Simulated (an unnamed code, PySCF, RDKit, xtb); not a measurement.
**CH5InO: from the formula to a structure**

Only the formula CH5InO is given. Aim: find the structure of lowest free energy at 298.15 K, then its properties.

The funnel: GFN2-xTB relaxations, single points with a density functional, relaxations at r2SCAN-D4/def2-SVP, harmonic vibrations, and a last energy at a higher level. All values are calculated.

6 further runs of the same task are left out: 1 that didn't finish, 5 set aside as unsound or not needed.

## 1. Candidates

A program enumerates the bonding patterns with one Lewis structure each (two rings at most, one unusual centre or charged pair), with their diastereomers. O–O, O–halogen and N–halogen bonds and N–N–N chains are not drawn. That gives 5 candidates.

```
label               SMILES     spin
 c043           C[O][InH2]  singlet
 c413       [CH3][InH][OH]  singlet
 c426        C=[O+][InH3-]  singlet
 c611  [CH2]1[OH+][InH2-]1  singlet
 c722         O[CH2][InH2]  singlet
```

Candidates are built by distance geometry, with a force field where one applies, in up to four conformers (letters a to d). 16 starts with atoms placed at random are added, to find patterns that the rules miss.

## 2. First filter: tight binding

All 21 starts are relaxed the same way. One of them, c729 (atoms placed at random), in full:

The input, start.xyz:

```xyz
8
c729
C      1.348440     0.906610     0.799780
In    -0.630470    -1.269630     1.539700
O     -1.083880    -0.812810    -0.673500
H      2.093530     0.156890    -0.144840
H     -1.583240    -0.096440     0.190370
H     -0.986830     1.176240     1.410080
H      0.542280    -0.021790    -0.207520
H     -1.135190    -1.057800    -1.666990
```

Launch:

```console
$ xtb start.xyz --gfn 2 --opt
```

Log (excerpt; [...] marks lines left out):

```text
* xtb version 6.7.1
[...]
          :  # basis functions                  23          :
[...]
          :  # electrons                        18          :
[...]
          :  Hamiltonian                  GFN2-xTB          :
[...]
          :  net charge                          0          :
          :  unpaired electrons                  0          :
[...]
   *** convergence criteria satisfied after 34 iterations ***
[...]
   *** GEOMETRY OPTIMIZATION CONVERGED AFTER 55 ITERATIONS ***
[...]
   *** convergence criteria satisfied after 3 iterations ***
[...]
         ::                     SUMMARY                     ::
         :::::::::::::::::::::::::::::::::::::::::::::::::::::
         :: total energy              -9.966635508410 Eh    ::
         :: gradient norm              0.000395442876 Eh/a0 ::
         :: HOMO-LUMO gap              3.919076991975 eV    ::
         ::.................................................::
         :: SCC energy               -10.047052694399 Eh    ::
         :: -> isotropic ES            0.041302385140 Eh    ::
         :: -> anisotropic ES          0.000458655788 Eh    ::
         :: -> anisotropic XC          0.001277819025 Eh    ::
         :: -> dispersion             -0.003518722567 Eh    ::
         :: repulsion energy           0.080417185989 Eh    ::
         :: add. restraining           0.000000000000 Eh    ::
         :: total charge              -0.000000000000 e     ::
         :::::::::::::::::::::::::::::::::::::::::::::::::::::
[...]
         9        2.0000           -0.2956363              -8.0447 (HOMO)
        10                         -0.1516129              -4.1256 (LUMO)
[...]
     #   Z          covCN         q      C6AA      α(0)
     1   6          3.551    -0.278    27.435     7.656
     2  49          1.143     0.232   508.027    58.395
     3   8          1.943    -0.526    23.412     6.535
     4   1          0.923    -0.018     3.386     2.878
     5   1          0.832     0.343     0.602     1.216
     6   1          0.923    -0.028     3.595     2.965
     7   1          0.923    -0.029     3.611     2.972
     8   1          0.805     0.304     0.708     1.322
[...]
     #   Z sym  total        # sym  WBO       # sym  WBO       # sym  WBO
 ---------------------------------------------------------------------------
     1   6      3.728 --     4      0.951     6      0.944     7      0.944
                             2      0.860
     2  49      1.294 --     1      0.860     3      0.265
     3   8      2.026 --     8      0.891     5      0.851     2      0.265
     4   1      1.000 --     1      0.951
     5   1      0.882 --     3      0.851
     6   1      0.999 --     1      0.944
     7   1      0.999 --     1      0.944
     8   1      0.907 --     3      0.891
 ---------------------------------------------------------------------------
[...]
molecular dipole:
                 x           y           z       tot (Debye)
 q only:       -0.864      -0.727      -0.262
   full:       -0.713      -0.363      -0.464       2.351
molecular quadrupole (traceless):
[...]
          | TOTAL ENERGY               -9.966635508410 Eh   |
          | GRADIENT NORM               0.000395442876 Eh/α |
          | HOMO-LUMO GAP               3.919076991975 eV   |
           -------------------------------------------------
[...]
```

## 3. What the search left

20 of the 21 relaxations converged; 5 ended on a minimum already found. 15 distinct structures remain:

```
label             start                 SMILES after     spin  energy (kcal/mol)           note
 c563            random             [CH4].[OH][In] ‡  singlet              -35.4     fell apart
 c835            random        [CH3][O][In].[H][H] ‡  singlet              -10.0     fell apart
c043a             drawn        [CH3][O][In].[H][H] ‡  singlet               -5.6     fell apart
c722a  drawn and random            [CH3][OH].[InH] ‡  singlet                0.0  loosely bound
 c905            random            [CH3][OH].[InH] ‡  singlet                3.9  loosely bound
 c249            random            [CH3][In].[OH2] ‡  singlet               10.6  loosely bound
c413a  drawn and random               [CH3][InH][OH]  singlet               24.0               
 c604            random     [CH2]1[OH][In]1.[H][H] ‡  singlet               33.0     fell apart
c611a             drawn                 O[CH2][InH2]  singlet               53.1  bonds changed
c426a             drawn             [CH2][O][InH3] ‡  singlet               54.0               
 c063            random       [CH2][OH][In].[H][H] ‡  singlet               54.1     fell apart
 c268            random        [CH3][In][O].[H][H] ‡  singlet               68.3     fell apart
 c953            random  [H][H].[H][H].[O][C][InH] ‡  singlet               78.1     fell apart
 c420            random       [H][H].[OH][CH][InH] ‡  singlet               83.3     fell apart
 c297            random        [C][O][InH3].[H][H] ‡  singlet               92.1     fell apart
```

‡ marks the bonded skeleton alone, with all bonds drawn single: no Lewis structure was assigned that passes a check against the bond lengths.

## 4. Single points on the low minima

A choice of the minima (the low ones first, few conformers of a pattern, up to a cap) and the lowest that fell apart get a single point at r2SCAN-D4/def2-SVP on the tight-binding geometry, and one at HF/STO-3G for comparison. The lowest singlets are also tried as triplets at the same geometry (label ending in t). The first, c722a:

The input, input.yaml:

```yaml
crystal:
  periodic: [false, false, false]
  atoms:
    - {symbol: C, position_ang: [1.089952, -1.233725, 0.330099]}
    - {symbol: In, position_ang: [-2.441054, 0.425552, 0.815415]}
    - {symbol: O, position_ang: [-0.186998, -0.661430, 0.542748]}
    - {symbol: H, position_ang: [-0.589609, -1.045325, 1.347378]}
    - {symbol: H, position_ang: [1.748120, -1.045981, 1.182129]}
    - {symbol: H, position_ang: [1.512474, -0.765743, -0.558774]}
    - {symbol: H, position_ang: [1.011441, -2.311437, 0.165738]}
    - {symbol: H, position_ang: [-2.098965, -0.996866, 2.434232]}
basis:
  gaussian:
    orbitals: def2-SVP
hamiltonian:
  xc: {name: r2SCAN}
  dispersion: d4
scf:
  lower_state_search: off
```

Launch:

```console
$ dft run input.yaml --threads 1 --pin off --max-ram 2610MiB --events-out events.jsonl --progress --plain --runs-dir runs
```

Log (excerpt; [...] marks lines left out):

```text
Warning: RAYON_NUM_THREADS=1 ignored (pool sized by the plan → 1); use --threads N
Functional definition: r2SCAN
  name "r2SCAN"
[...]
907 factors; their error is unknown
[...]
mean field -8336.09746182 eV, -306.3459313120 hartree, gradient 6.9e-6 eV, S^2 0.000000; 0 other end points of the search recorded, 0 dependent functions left out
reference -8336.09747400 eV, -306.3459317596 hartree; 20, 20 occupied and 59, 59 virtual orbitals, 907 factors
Total energy: -8336.13128389 eV, -306.3471742502 hartree
Checks for a lower state left out: stability, starts, cluster_reference, orbital_swaps, neighbouring_geometries, increment
```

Wall time 1.8 s (1 thread of Arm Neoverse V2, shared host).

Relative energies in kcal/mol, each column from its lowest structure that stays in one piece:

```
 label             SMILES     spin  GFN2-xTB  HF/STO-3G  r2SCAN-D4/def2-SVP
  c563   [CH4].[OH][In] ‡  singlet     -35.4       32.6               -22.3
  c249  [CH3][In].[OH2] ‡  singlet      10.6       57.4                 0.0
 c413a     [CH3][InH][OH]  singlet      24.0        0.0                 1.3
 c722a  [CH3][OH].[InH] ‡  singlet       0.0       86.6                15.9
  c905  [CH3][OH].[InH] ‡  singlet       3.9       84.7                18.8
 c249t  [CH3][In].[OH2] ‡  triplet         –          –                49.4
c722at  [CH3][OH].[InH] ‡  triplet         –          –                66.8
c413at     [CH3][InH][OH]  triplet         –          –               108.0
```

‡ marks the bonded skeleton alone, with all bonds drawn single: no Lewis structure was assigned that passes a check against the bond lengths.

## 5. Third filter: density-functional geometries

4 candidates are relaxed at r2SCAN-D4/def2-SVP (chosen among the lowest in one piece). The first, c249:

The input, input.yaml:

```yaml
crystal:
  periodic: [false, false, false]
  atoms:
    - {symbol: C, position_ang: [-0.385839, 0.567070, 0.741816]}
    - {symbol: In, position_ang: [-0.867764, -1.729531, 0.321539]}
    - {symbol: O, position_ang: [0.535521, -0.997789, -1.720080]}
    - {symbol: H, position_ang: [-0.818667, 0.879267, 1.702356]}
    - {symbol: H, position_ang: [-0.806106, 1.269728, 0.002607]}
    - {symbol: H, position_ang: [0.685444, 0.817381, 0.821859]}
    - {symbol: H, position_ang: [1.068272, -0.775711, -2.486767]}
    - {symbol: H, position_ang: [0.467090, -0.205674, -1.165380]}
basis:
  gaussian:
    orbitals: def2-SVP
relax:
  f_tol: 0.003
scf:
  lower_state_search: off
hamiltonian:
  xc: {name: r2SCAN}
  dispersion: d4
```

Launch:

```console
$ dft run input.yaml --threads 1 --pin off --max-ram 2610MiB --events-out events.jsonl --progress --plain --runs-dir runs
```

Log (excerpt; [...] marks lines left out):

```text
Warning: RAYON_NUM_THREADS=1 ignored (pool sized by the plan → 1); use --threads N
[...]
[... 2 set-up lines as earlier in the session ...]
[...]
907 factors; their error is unknown
[...]
mean field -8336.78973248 eV, -306.3713717897 hartree, gradient 4.3e-6 eV, S^2 0.000000; 0 other end points of the search recorded, 0 dependent functions left out
[...]
reference -8336.78974386 eV, -306.3713722078 hartree; 20, 20 occupied and 59, 59 virtual orbitals, 907 factors
relax step   1: F+E_penalty+E_count = -8336.82089499 eV  Δ(F+E_penalty+E_count) = +0.000e0 eV  max|allowed force component| = 4.051e-1 eV/Å  Δτ_max = 0.0000 Å  (16 SCF iters, accepted)
[...]
relax step   6: F+E_penalty+E_count = -8336.93940076 eV  Δ(F+E_penalty+E_count) = +2.208e-4 eV  max|allowed force component| = 2.548e-1 eV/Å  Δτ_max = 0.0104 Å  (19 SCF iters, rejected (line search))
[...]
Total energy: -8336.95563934 eV, -306.3774687541 hartree
Atom 0 at    -0.412214     0.537728     0.799372 Å, force     0.000380    -0.000060    -0.000964 eV/Å
Atom 1 at    -0.810268    -1.656705     0.289968 Å, force     0.000218     0.000402    -0.000309 eV/Å
Atom 2 at     0.338551    -0.755152    -1.801204 Å, force     0.001013     0.001150     0.000438 eV/Å
Atom 3 at    -0.839683     0.843988     1.770310 Å, force    -0.000026     0.000494     0.000396 eV/Å
Atom 4 at    -0.838266     1.216717     0.034736 Å, force    -0.000042    -0.000409     0.000576 eV/Å
Atom 5 at     0.675601     0.745227     0.856946 Å, force    -0.000478    -0.000158     0.000249 eV/Å
Atom 6 at     1.072731    -1.196060    -2.249740 Å, force     0.000106    -0.001338    -0.000781 eV/Å
Atom 7 at     0.691499     0.088998    -1.482438 Å, force    -0.001171    -0.000081     0.000395 eV/Å
Dipole moment:     0.523609     0.173298    -0.420859 e Å
Checks for a lower state left out: stability, starts, cluster_reference, orbital_swaps, neighbouring_geometries, increment
```

Run time: 44 s. Hardware: 1 thread of Arm Neoverse V2, shared host.

Energy change by step (eV): 0.0000, -0.0541, -0.0846, -0.1051, -0.1187, -0.1185, -0.1197, -0.1235, -0.1243, -0.0481, -0.1293, -0.1335, -0.1337, -0.1343, -0.1346, -0.1347, -0.1347, -0.1347, -0.1347, -0.1347.

After the run. Bond lengths: C1–In2 2.288 Å, C1–H4 1.104 Å, C1–H5 1.108 Å, C1–H6 1.109 Å, O3–H7 0.967 Å, O3–H8 0.969 Å. Angles: In2–C1–H4 113.2°, In2–C1–H5 111.6°, In2–C1–H6 111.2°, H4–C1–H5 106.7°, H4–C1–H6 106.4°, H5–C1–H6 107.4°, H7–O3–H8 105.9°.

## 6. After refinement

```
label     spin  r2SCAN-D4/def2-SVP (kcal/mol)  r2SCAN-D4/def2-SVP, relaxed (kcal/mol)  time
 c249  singlet                            0.0                                     0.0  44 s
c413a  singlet                            1.3                                     2.2  73 s
c722a  singlet                           15.9                                    13.2  36 s
 c905  singlet                           18.8                                    13.5  20 s
```

c249: Bond lengths: C1–In2 2.288 Å, C1–H4 1.104 Å, C1–H5 1.108 Å, C1–H6 1.109 Å, O3–H7 0.967 Å, O3–H8 0.969 Å. Angles: In2–C1–H4 113.2°, In2–C1–H5 111.6°, In2–C1–H6 111.2°, H4–C1–H5 106.7°, H4–C1–H6 106.4°, H5–C1–H6 107.4°, H7–O3–H8 105.9°.

c413a: Bond lengths: C1–In2 2.162 Å, In2–O3 2.016 Å, C1–H4 1.099 Å, C1–H5 1.101 Å, C1–H6 1.101 Å, In2–H7 1.718 Å, O3–H8 0.967 Å. Angles: C1–In2–O3 116.4°, C1–In2–H7 134.3°, O3–In2–H7 109.3°, In2–C1–H4 110.8°, In2–C1–H5 109.8°, In2–C1–H6 109.8°, In2–O3–H8 112.7°, H4–C1–H5 109.1°, H4–C1–H6 109.1°, H5–C1–H6 108.2°.

c722a: Bond lengths: C1–O3 1.417 Å, In2–O3 2.470 Å, O3–H4 0.967 Å, C1–H5 1.104 Å, C1–H6 1.099 Å, C1–H7 1.104 Å, In2–H8 1.884 Å. Angles: C1–O3–In2 140.6°, C1–O3–H4 112.0°, In2–O3–H4 107.3°, O3–C1–H5 111.8°, O3–C1–H6 106.9°, O3–C1–H7 111.9°, O3–In2–H8 74.8°, H5–C1–H6 108.5°, H5–C1–H7 109.2°, H6–C1–H7 108.5°.

c905: Bond lengths: C1–O3 1.424 Å, In2–O3 2.472 Å, O3–H4 0.967 Å, In2–H5 1.871 Å, C1–H6 1.098 Å, C1–H7 1.104 Å, C1–H8 1.104 Å. Angles: C1–O3–In2 129.8°, C1–O3–H4 110.4°, In2–O3–H4 119.9°, O3–C1–H6 106.0°, O3–C1–H7 111.5°, O3–C1–H8 111.5°, O3–In2–H5 80.6°, H6–C1–H7 109.1°, H6–C1–H8 109.1°, H7–C1–H8 109.4°.

## 7. Vibrations and thermal terms

The lowest few in one piece go on as finalists (c905 drops out). Harmonic vibrations at r2SCAN-D4/def2-SVP test each finalist and give the zero-point energy and the thermal terms. The first, c249:

The input, input.yaml:

```yaml
crystal:
  periodic: [false, false, false]
  atoms:
    - {symbol: C, position_ang: [-0.412214, 0.537728, 0.799372]}
    - {symbol: In, position_ang: [-0.810268, -1.656705, 0.289968]}
    - {symbol: O, position_ang: [0.338551, -0.755152, -1.801204]}
    - {symbol: H, position_ang: [-0.839683, 0.843988, 1.770310]}
    - {symbol: H, position_ang: [-0.838266, 1.216717, 0.034736]}
    - {symbol: H, position_ang: [0.675601, 0.745227, 0.856946]}
    - {symbol: H, position_ang: [1.072731, -1.196060, -2.249740]}
    - {symbol: H, position_ang: [0.691499, 0.088998, -1.482438]}
basis:
  gaussian:
    orbitals: def2-SVP
hamiltonian:
  xc: r2scan
  dispersion: d4
scf:
  lower_state_search: off
phonons: {}
```

Launch:

```console
$ dft run input.yaml --threads 1 --pin off --max-ram 2610MiB --events-out events.jsonl --progress --plain --runs-dir runs
```

Log (excerpt; [...] marks lines left out):

```text
Warning: RAYON_NUM_THREADS=1 ignored (pool sized by the plan → 1); use --threads N
[... 2 set-up lines as earlier in the session ...]
[...]
907 factors; their error is unknown
[...]
mean field -8336.92463081 eV, -306.3763292118 hartree, gradient 2.6e-6 eV, S^2 0.000000; 0 other end points of the search recorded, 0 dependent functions left out
[...]
reference -8336.92464197 eV, -306.3763296220 hartree; 20, 20 occupied and 59, 59 virtual orbitals, 907 factors
[...]
907 factors; their error is unknown
mean field -8336.92449404 eV, -306.3763241855 hartree, gradient 1.0e-6 eV, S^2 0.000000; 0 other end points of the search recorded, 0 dependent functions left out
[...]
reference -8336.92450520 eV, -306.3763245957 hartree; 20, 20 occupied and 59, 59 virtual orbitals, 907 factors
[...]
907 factors; their error is unknown
[...]
Atom 1 at    -0.810268    -1.656705     0.289968 Å, force     0.000099     0.000328    -0.000172 eV/Å
Atom 2 at     0.338551    -0.755152    -1.801204 Å, force     0.001141     0.001191     0.000380 eV/Å
Atom 3 at    -0.839683     0.843988     1.770310 Å, force    -0.000064     0.000489     0.000346 eV/Å
Atom 4 at    -0.838266     1.216717     0.034736 Å, force    -0.000089    -0.000384     0.000519 eV/Å
Atom 5 at     0.675601     0.745227     0.856946 Å, force    -0.000500    -0.000235     0.000158 eV/Å
Atom 6 at     1.072731    -1.196060    -2.249740 Å, force     0.000094    -0.001310    -0.000744 eV/Å
Atom 7 at     0.691499     0.088998    -1.482438 Å, force    -0.001179    -0.000025     0.000284 eV/Å
Dipole moment:     0.523607     0.173297    -0.420859 e Å
Vibrations: 107.75 117.13 151.28 193.33 257.57 341.04 410.02 460.15 546.63 1120.38 1420.42 1428.97 1593.50 2975.64 3070.20 3105.41 3780.05 3897.95 cm⁻¹, zero-point energy 1.548403 eV
Checks for a lower state left out: stability, starts, cluster_reference, orbital_swaps, neighbouring_geometries, increment
```

Run time: 88 s. Hardware: 1 thread of Arm Neoverse V2, shared host.

## 8. Zero-point energy and free-energy terms

At 298.15 K and 1 atm, ideal gas, rigid rotor and harmonic oscillator:

```
label             SMILES     spin  point group  lowest mode (cm⁻¹)  zero-point (kcal/mol)  G − E (kcal/mol)
 c249  [CH3][In].[OH2] ‡  singlet           C1                 108                   35.7              15.6
c413a     [CH3][InH][OH]  singlet           Cs                  43                   33.8              14.7
c722a  [CH3][OH].[InH] ‡  singlet           C1                 11i                   35.6              16.8
```

Chiral structures get −RT ln 2 for their mirror image.

‡ marks the bonded skeleton alone, with all bonds drawn single: no Lewis structure was assigned that passes a check against the bond lengths.

c722a keeps an imaginary mode, a small one that points to a nearly free motion; the harmonic terms are rough for it.

## 9. Energies at the top level

Single points at CCSD(T)/def2-TZVP on the refined geometries decide the order.

c249, CCSD(T)/def2-TZVP:

The input, input.yaml:

```yaml
crystal:
  periodic: [false, false, false]
  atoms:
    - symbol: C
      position_ang: [-0.412214, 0.537728, 0.799372]
    - symbol: In
      position_ang: [-0.810268, -1.656705, 0.289968]
    - symbol: O
      position_ang: [0.338551, -0.755152, -1.801204]
    - symbol: H
      position_ang: [-0.839683, 0.843988, 1.770310]
    - symbol: H
      position_ang: [-0.838266, 1.216717, 0.034736]
    - symbol: H
      position_ang: [0.675601, 0.745227, 0.856946]
    - symbol: H
      position_ang: [1.072731, -1.196060, -2.249740]
    - symbol: H
      position_ang: [0.691499, 0.088998, -1.482438]
basis:
  gaussian:
    orbitals: def2-TZVP
correlation:
  method: ccsd_t
  frozen_orbitals: {In: 4, C: 1, H: 0, O: 1}
```

Launch:

```console
$ dft run input.yaml --threads 1 --pin off --max-ram 2610MiB --events-out events.jsonl --progress --plain --runs-dir runs
```

Log (excerpt; [...] marks lines left out):

```text
Warning: RAYON_NUM_THREADS=1 ignored (pool sized by the plan → 1); use --threads N
Functional definition: HF
  name "HF"
[...]
1141 factors; integrals over basis functions are off by at most 1.2e-3 eV
[...]
mean field -8296.58865038 eV, -304.8940092716 hartree, gradient 4.1e-6 eV, S^2 0.000000; 0 other end points of the search recorded, 0 dependent functions left out
6 core orbitals not correlated: weight in the atoms' cores, before any rotation towards them, 1.000 or more for the frozen orbitals, at most 0.000 for the correlated occupied ones
reference -8296.58865038 eV, -304.8940092716 hartree; 14, 14 occupied and 122, 122 virtual orbitals, 1141 factors
second order -19.27362424 eV of doubles, -0.00000000 eV of singles
cycle   1  -19.18627173 eV  change    8.7e-2 eV  update   1.0e-1
[...]
cycle  10  -19.72291877 eV  change    1.3e-5 eV  update   1.6e-5
perturbative correction -0.62696264 eV, -0.0230404519 hartree
Total energy: -8316.93853179 eV, -305.6418536197 hartree
```

Wall time 41 s (1 thread of Arm Neoverse V2, shared host); peak memory 1 GiB.

[end of part 1 of 2]
